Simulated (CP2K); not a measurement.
# CH6ClSi2 (SMILES C[Si]([SiH3])Cl): UPBE/DZVP-MOLOPT-SR-GTH (core potential), part 2 of 2

CP2K 2026.2.

## Step 3: The distorted shape at the same level

The input, run.inp:

```
&GLOBAL
   PROJECT run
   RUN_TYPE ENERGY
   PRINT_LEVEL MEDIUM
&END GLOBAL

&FORCE_EVAL
   METHOD QS
   &DFT
      BASIS_SET_FILE_NAME BASIS_MOLOPT
      POTENTIAL_FILE_NAME GTH_POTENTIALS
      CHARGE 0
      MULTIPLICITY 2
      UKS T
      &QS
         METHOD GPW
         EPS_DEFAULT 1.0E-10
      &END QS
      &MGRID
         CUTOFF 400
         REL_CUTOFF 50
         NGRIDS 4
      &END MGRID
      &POISSON
         PERIODIC NONE
         POISSON_SOLVER MULTIPOLE
      &END POISSON
      &SCF
         SCF_GUESS ATOMIC
         EPS_SCF 1.0E-06
         MAX_SCF 50
         &OT ON
            MINIMIZER DIIS
            PRECONDITIONER FULL_ALL
         &END OT
         &OUTER_SCF
            EPS_SCF 1.0E-06
            MAX_SCF 10
         &END OUTER_SCF
      &END SCF
      &XC
         &XC_FUNCTIONAL PBE
         &END XC_FUNCTIONAL
      &END XC
      &PRINT
         &MOMENTS
            PERIODIC F
            REFERENCE COM
            MAX_MOMENT 1
         &END MOMENTS
         &MO_CUBES
            NLUMO 5
            NHOMO -1
            WRITE_CUBE F
         &END MO_CUBES
         &HIRSHFELD OFF
         &END HIRSHFELD
      &END PRINT
   &END DFT
   &SUBSYS
      &CELL
         ABC [angstrom] 11.6 11.5 10.7
         PERIODIC NONE
      &END CELL
      &COORD
         C      4.789850     7.410600     4.257600
         Si     5.214050     5.587300     4.271200
         Si     6.860950     4.960800     5.808000
         Cl     3.484350     4.522100     4.686600
         H      5.686150     8.000900     4.051600
         H      4.180998     7.867952     5.710655
         H      4.045850     7.626800     3.488300
         H      7.097950     3.499100     5.693000
         H      6.478850     5.283800     7.211700
         H      8.115650     5.688900     5.474400
      &END COORD
      &KIND C
         BASIS_SET DZVP-MOLOPT-SR-GTH-q4
         POTENTIAL GTH-PBE-q4
      &END KIND
      &KIND Si
         BASIS_SET DZVP-MOLOPT-SR-GTH-q4
         POTENTIAL GTH-PBE-q4
      &END KIND
      &KIND Cl
         BASIS_SET DZVP-MOLOPT-SR-GTH-q7
         POTENTIAL GTH-PBE-q7
      &END KIND
      &KIND H
         BASIS_SET DZVP-MOLOPT-SR-GTH-q1
         POTENTIAL GTH-PBE-q1
      &END KIND
   &END SUBSYS
&END FORCE_EVAL
```

Launch:

```bash
$ OMP_NUM_THREADS=1 cp2k.psmp -i run.inp -o run.out
```

Standard output:

```text
CP2K| version string:                                       CP2K version 2026.2
 CP2K| Input file name                                                   run.inp

 GLOBAL| Basis set file name                                        BASIS_MOLOPT
 GLOBAL| Potential file name                                      GTH_POTENTIALS
 GLOBAL| Coordinate file name                                      __STD_INPUT__
 GLOBAL| Method name                                                        CP2K
 GLOBAL| Project name                                                        run
 GLOBAL| Run type                                                         ENERGY
 GLOBAL| FFT library                                                       FFTW3
 GLOBAL| Diagonalization library                                       ScaLAPACK
 GLOBAL| Global print level                                               MEDIUM
 GLOBAL| Total number of message passing processes                             1
 GLOBAL| Number of threads for this process                                    1
 GLOBAL| CPU model name                                                  UNKNOWN

 CELL| Volume [angstrom^3]:                                          1427.380000
 CELL| Vector a [angstrom]:      11.600     0.000     0.000   |a| =    11.600000
 CELL| Vector b [angstrom]:       0.000    11.500     0.000   |b| =    11.500000
 CELL| Vector c [angstrom]:       0.000     0.000    10.700   |c| =    10.700000
 CELL| Angle (b,c), alpha [degree]:                                    90.000000
 CELL| Angle (a,c), beta  [degree]:                                    90.000000
 CELL| Angle (a,b), gamma [degree]:                                    90.000000
 CELL| Numerically orthorhombic:                                             YES
 CELL| Periodicity                                                          NONE

 GENERATE|  Preliminary Number of Bonds generated:                             0
 GENERATE|  Achieved consistency in connectivity generation.

 PW_GRID| Information for grid number                                          1
 PW_GRID| Cutoff [a.u.]                                                     23.7
 PW_GRID| spherical cutoff:                                                   NO
 PW_GRID|   Bounds   1              0      49                Points:          50
 PW_GRID|   Bounds   2              0      49                Points:          50
 PW_GRID|   Bounds   3              0      49                Points:          50
 PW_GRID| Volume element (a.u.^3)  0.7706E-01     Volume (a.u.^3)      9632.4378
 PW_GRID| Grid span                                                    HALFSPACE

 DFT| Spin unrestricted (spin-polarized) Kohn-Sham calculation               UKS
 DFT| Multiplicity                                                             2
 DFT| Number of spin states                                                    2
 DFT| Charge                                                                   0
 DFT| Self-interaction correction (SIC)                                       NO
 DFT| Cutoffs: density                                              1.000000E-10
 DFT|          gradient                                             1.000000E-10
 DFT|          tau                                                  1.000000E-10
 DFT|          cutoff_smoothing_range                               0.000000E+00
 DFT| XC density smoothing                                                  NONE
 DFT| XC derivatives                                                          PW

 FUNCTIONAL| PBE:

 QS| Method:                                                                 GPW
 QS| Density plane wave grid type                        NON-SPHERICAL FULLSPACE
 QS| Number of grid levels:                                                    4
 QS| Density cutoff [a.u.]:                                                200.0
 QS| Multi grid cutoff [a.u.]: 1) grid level                               200.0
 QS|                           2) grid level                                66.7
 QS|                           3) grid level                                22.2
 QS|                           4) grid level                                 7.4
 QS| Grid level progression factor:                                          3.0
 QS| Relative density cutoff [a.u.]:                                        25.0
 QS| Interaction thresholds: eps_pgf_orb:                                1.0E-05
 QS|                         eps_filter_matrix:                          0.0E+00
 QS|                         eps_core_charge:                            1.0E-12
 QS|                         eps_rho_gspace:                             1.0E-10
 QS|                         eps_rho_rspace:                             1.0E-10
 QS|                         eps_gvg_rspace:                             1.0E-05
 QS|                         eps_ppl:                                    1.0E-02
 QS|                         eps_ppnl:                                   1.0E-07

 ATOMIC KIND INFORMATION

  1. Atomic kind: C                                     Number of atoms:       1

     Orbital Basis Set                                     DZVP-MOLOPT-SR-GTH-q4

       Number of orbital shell sets:                                           1
       Number of orbital shells:                                               5
       Number of primitive Cartesian functions:                                5
[... 176 lines left out ...]
  Decoupling Energy:                                               0.0029433649
[... 3 lines left out ...]
  Decoupling Energy:                                               0.0017495574
[... 3 lines left out ...]
  Decoupling Energy:                                               0.0001742047
[... 3 lines left out ...]
  Decoupling Energy:                                               0.0000672544
[... 3 lines left out ...]
  Decoupling Energy:                                               0.0000733546
[... 3 lines left out ...]
  Decoupling Energy:                                               0.0000859722
[... 3 lines left out ...]
  Decoupling Energy:                                               0.0000781972
[... 3 lines left out ...]
  Decoupling Energy:                                               0.0000812973
[... 3 lines left out ...]
  Decoupling Energy:                                               0.0000823865
[... 3 lines left out ...]
  Decoupling Energy:                                               0.0000826803
[... 3 lines left out ...]
  Decoupling Energy:                                               0.0000828097
[... 3 lines left out ...]
  Decoupling Energy:                                               0.0000826593
[... 3 lines left out ...]
  Decoupling Energy:                                               0.0000827771
[... 3 lines left out ...]
  Decoupling Energy:                                               0.0000830255
[... 3 lines left out ...]
  Decoupling Energy:                                               0.0000829260
[... 3 lines left out ...]
  Decoupling Energy:                                               0.0000830051
[... 3 lines left out ...]
  Decoupling Energy:                                               0.0000830451
[... 3 lines left out ...]
  Decoupling Energy:                                               0.0000830470
[... 3 lines left out ...]
  Decoupling Energy:                                               0.0000830502
[... 3 lines left out ...]
  Decoupling Energy:                                               0.0000830490
[... 3 lines left out ...]
  Decoupling Energy:                                               0.0000830466
[... 3 lines left out ...]
  Decoupling Energy:                                               0.0000830385
[... 1 line left out ...]
  Decoupling Energy:                                               0.0000830418
    44 OT DIIS     0.15E+00    3.2     0.00000154       -31.9847361400 -1.71E-08
  Decoupling Energy:                                               0.0000830383
    45 OT DIIS     0.15E+00    3.3     0.00000109       -31.9847361446 -4.60E-09
  Decoupling Energy:                                               0.0000830392
    46 OT DIIS     0.15E+00    3.2     0.00000076       -31.9847361461 -1.44E-09

  *** SCF run converged in    46 steps ***

  Electronic density on regular grids:        -25.0000000000        0.0000000000
  Core density on regular grids:               24.9999999972       -0.0000000028
  Total charge density on r-space grids:       -0.0000000028
  Total charge density g-space grids:          -0.0000000028

  Overlap energy of the core charge distribution:               0.00000061486665
  Self energy of the core charge distribution:                -76.02760433362954
  Core Hamiltonian energy:                                     19.01768892322410
  Hartree energy:                                              34.07969180707033
  Exchange-correlation energy:                                 -9.05451315760881

  Total energy:                                               -31.98473614607727

  outer SCF iter =    1 RMS gradient =   0.76E-06 energy =        -31.9847361461
  outer SCF loop converged in   1 iterations or   46 steps

  Integrated spin density:                                          1.0000000000
  Integrated absolute spin density:                                 1.1043912029
  Ideal and single determinant S**2 :                    0.750000       0.755701

 !-----------------------------------------------------------------------------!
                     Mulliken Population Analysis

 #  Atom  Element  Kind  Atomic population (alpha,beta) Net charge  Spin moment
       1     C        1         2.191792     2.210778    -0.402570    -0.018986
       2     Si       2         2.259589     1.490289     0.250122     0.769299
       3     Si       2         2.138394     2.077275    -0.215669     0.061119
[... 6 lines of this table left out ...]
      10     H        4         0.468782     0.471112     0.060105    -0.002330
 # Total charge and spin       13.000000    12.000000     0.000000     1.000000

 !-----------------------------------------------------------------------------!

 ELECTRIC/MAGNETIC MOMENTS
  Reference Point [Bohr]              9.58076015     10.05913255      9.17019580
  Charges
    Electronic=    -25.00000000    Core=    25.00000000    Total=     0.00000000
  Dipoles are based on the traditional operator.
  Dipole moment [Debye]
    X=  0.7465292E+00 Y=  0.1470059E+01 Z= -0.1913442E-02  Total=      1.6487522

  Eigenvalues of the occupied subspace spin            1
 ---------------------------------------------
      -0.75276745     -0.62242690     -0.50280922     -0.43278349
      -0.37733640     -0.33555071     -0.32562433     -0.31372235
      -0.30734811     -0.30148813     -0.28737875     -0.25496469
      -0.17241107
 Fermi Energy [eV] :   -4.691544

  Eigenvalues of the occupied subspace spin            2
 ---------------------------------------------
      -0.74988073     -0.62128145     -0.49800662     -0.42344921
      -0.37653328     -0.33215765     -0.31809168     -0.31188034
      -0.30085355     -0.29817618     -0.28176538     -0.25065108
 Fermi Energy [eV] :   -6.820563

  Using OT eigensolver for additional unoccupied orbitals spin            1
  Lowest Eigenvalues of the unoccupied subspace spin            1
 -----------------------------------------------------
 OT| Eigensolver reached convergence in 157 iterations
      -0.04195985     -0.02359594     -0.00187023      0.01742499
       0.05449598

  Using OT eigensolver for additional unoccupied orbitals spin            2
  Lowest Eigenvalues of the unoccupied subspace spin            2
 -----------------------------------------------------
 OT| Eigensolver reached convergence in 151 iterations
      -0.11432560     -0.02845361     -0.01001439      0.00599467
       0.03207814

 HOMO - LUMO gap [eV] :    3.549758
 HOMO - LUMO gap [eV] :    3.709605

 ENERGY| Total FORCE_EVAL ( QS ) energy [hartree]            -31.984736146077271

 MEMORY| Estimated peak process memory [MiB]                                1367

 -------------------------------------------------------------------------------
 ----                             MULTIGRID INFO                            ----
 -------------------------------------------------------------------------------
 count for grid        1:           9735          cutoff [a.u.]          200.00
 count for grid        2:           9815          cutoff [a.u.]           66.67
 count for grid        3:           6001          cutoff [a.u.]           22.22
 count for grid        4:           1354          cutoff [a.u.]            7.41
 total gridlevel count  :          26905

 -------------------------------------------------------------------------------
 -                                                                             -
 -                                T I M I N G                                  -
 -                                                                             -
 -------------------------------------------------------------------------------
 SUBROUTINE                       CALLS  ASD         SELF TIME        TOTAL TIME
                                MAXIMUM       AVERAGE  MAXIMUM  AVERAGE  MAXIMUM
 CP2K                                 1  1.0    0.275    0.275  149.583  149.583
 qs_energies                          1  2.0    0.000    0.000  148.792  148.792
 scf_env_do_scf                       1  3.0    0.000    0.000  147.045  147.045
 scf_env_do_scf_inner_loop           46  4.0    0.003    0.003  144.199  144.199
 qs_ks_update_qs_env                 47  5.0    0.000    0.000  122.735  122.735
 rebuild_ks_matrix                   46  6.0    0.000    0.000  122.731  122.731
 qs_ks_build_kohn_sham_matrix        46  7.0    0.006    0.006  122.731  122.731
 qs_vxc_create                       46  8.0    0.001    0.001   98.818   98.818
 xc_vxc_pw_create                    46  9.0    1.408    1.408   98.817   98.817
 fft_wrap_pw1pw2                   1529 10.4    0.025    0.025   98.715   98.715
 fft_wrap_pw1pw2_200                971 11.9   12.988   12.988   96.284   96.284
 xc_pw_derive                       552 11.0    0.006    0.006   59.524   59.524
 xc_rho_set_and_dset_create          46 10.0    1.274    1.274   53.473   53.473
 fft3d_s                           1530 12.4   52.838   52.838   52.850   52.850
 xc_pw_divergence                    92 10.0    0.003    0.003   42.977   42.977
 -------------------------------------------------------------------------------

 -------------------------------------------------------------------------------
```

Wall time 2.5 min (1 thread of Arm Neoverse V2, shared host); peak memory 1.4 GiB.

## Step 4: What came out

The summary covers parts 1 to 2.

At UPBE/DZVP-MOLOPT-SR-GTH (core potential):

| quantity | value |
| --- | --- |
| first shape: total energy | -32.06029 Eh |
| first shape: dipole moment | 1.67 D |
| first shape: HOMO energy (highest over α and β) | -4.74 eV |
| first shape: LUMO energy (lowest over α and β) | -3.06 eV |
| first shape: ⟨S²⟩ | 0.753 |
| distorted shape: total energy | -31.98474 Eh |
| distorted shape: dipole moment | 1.65 D |
| distorted shape: HOMO energy (highest over α and β) | -4.69 eV |
| distorted shape: LUMO energy (lowest over α and β) | -3.11 eV |
| distorted shape: ⟨S²⟩ | 0.756 |
| energy change with the C1–H6 bond stretched from 1.094 to 1.641 Å | 2.056 eV |

In words: With the C1–H6 bond stretched from 1.094 to 1.641 Å the energy rises by 2.06 eV (198 kJ/mol). The first shape isn't relaxed at this level, so the change isn't measured from a minimum.
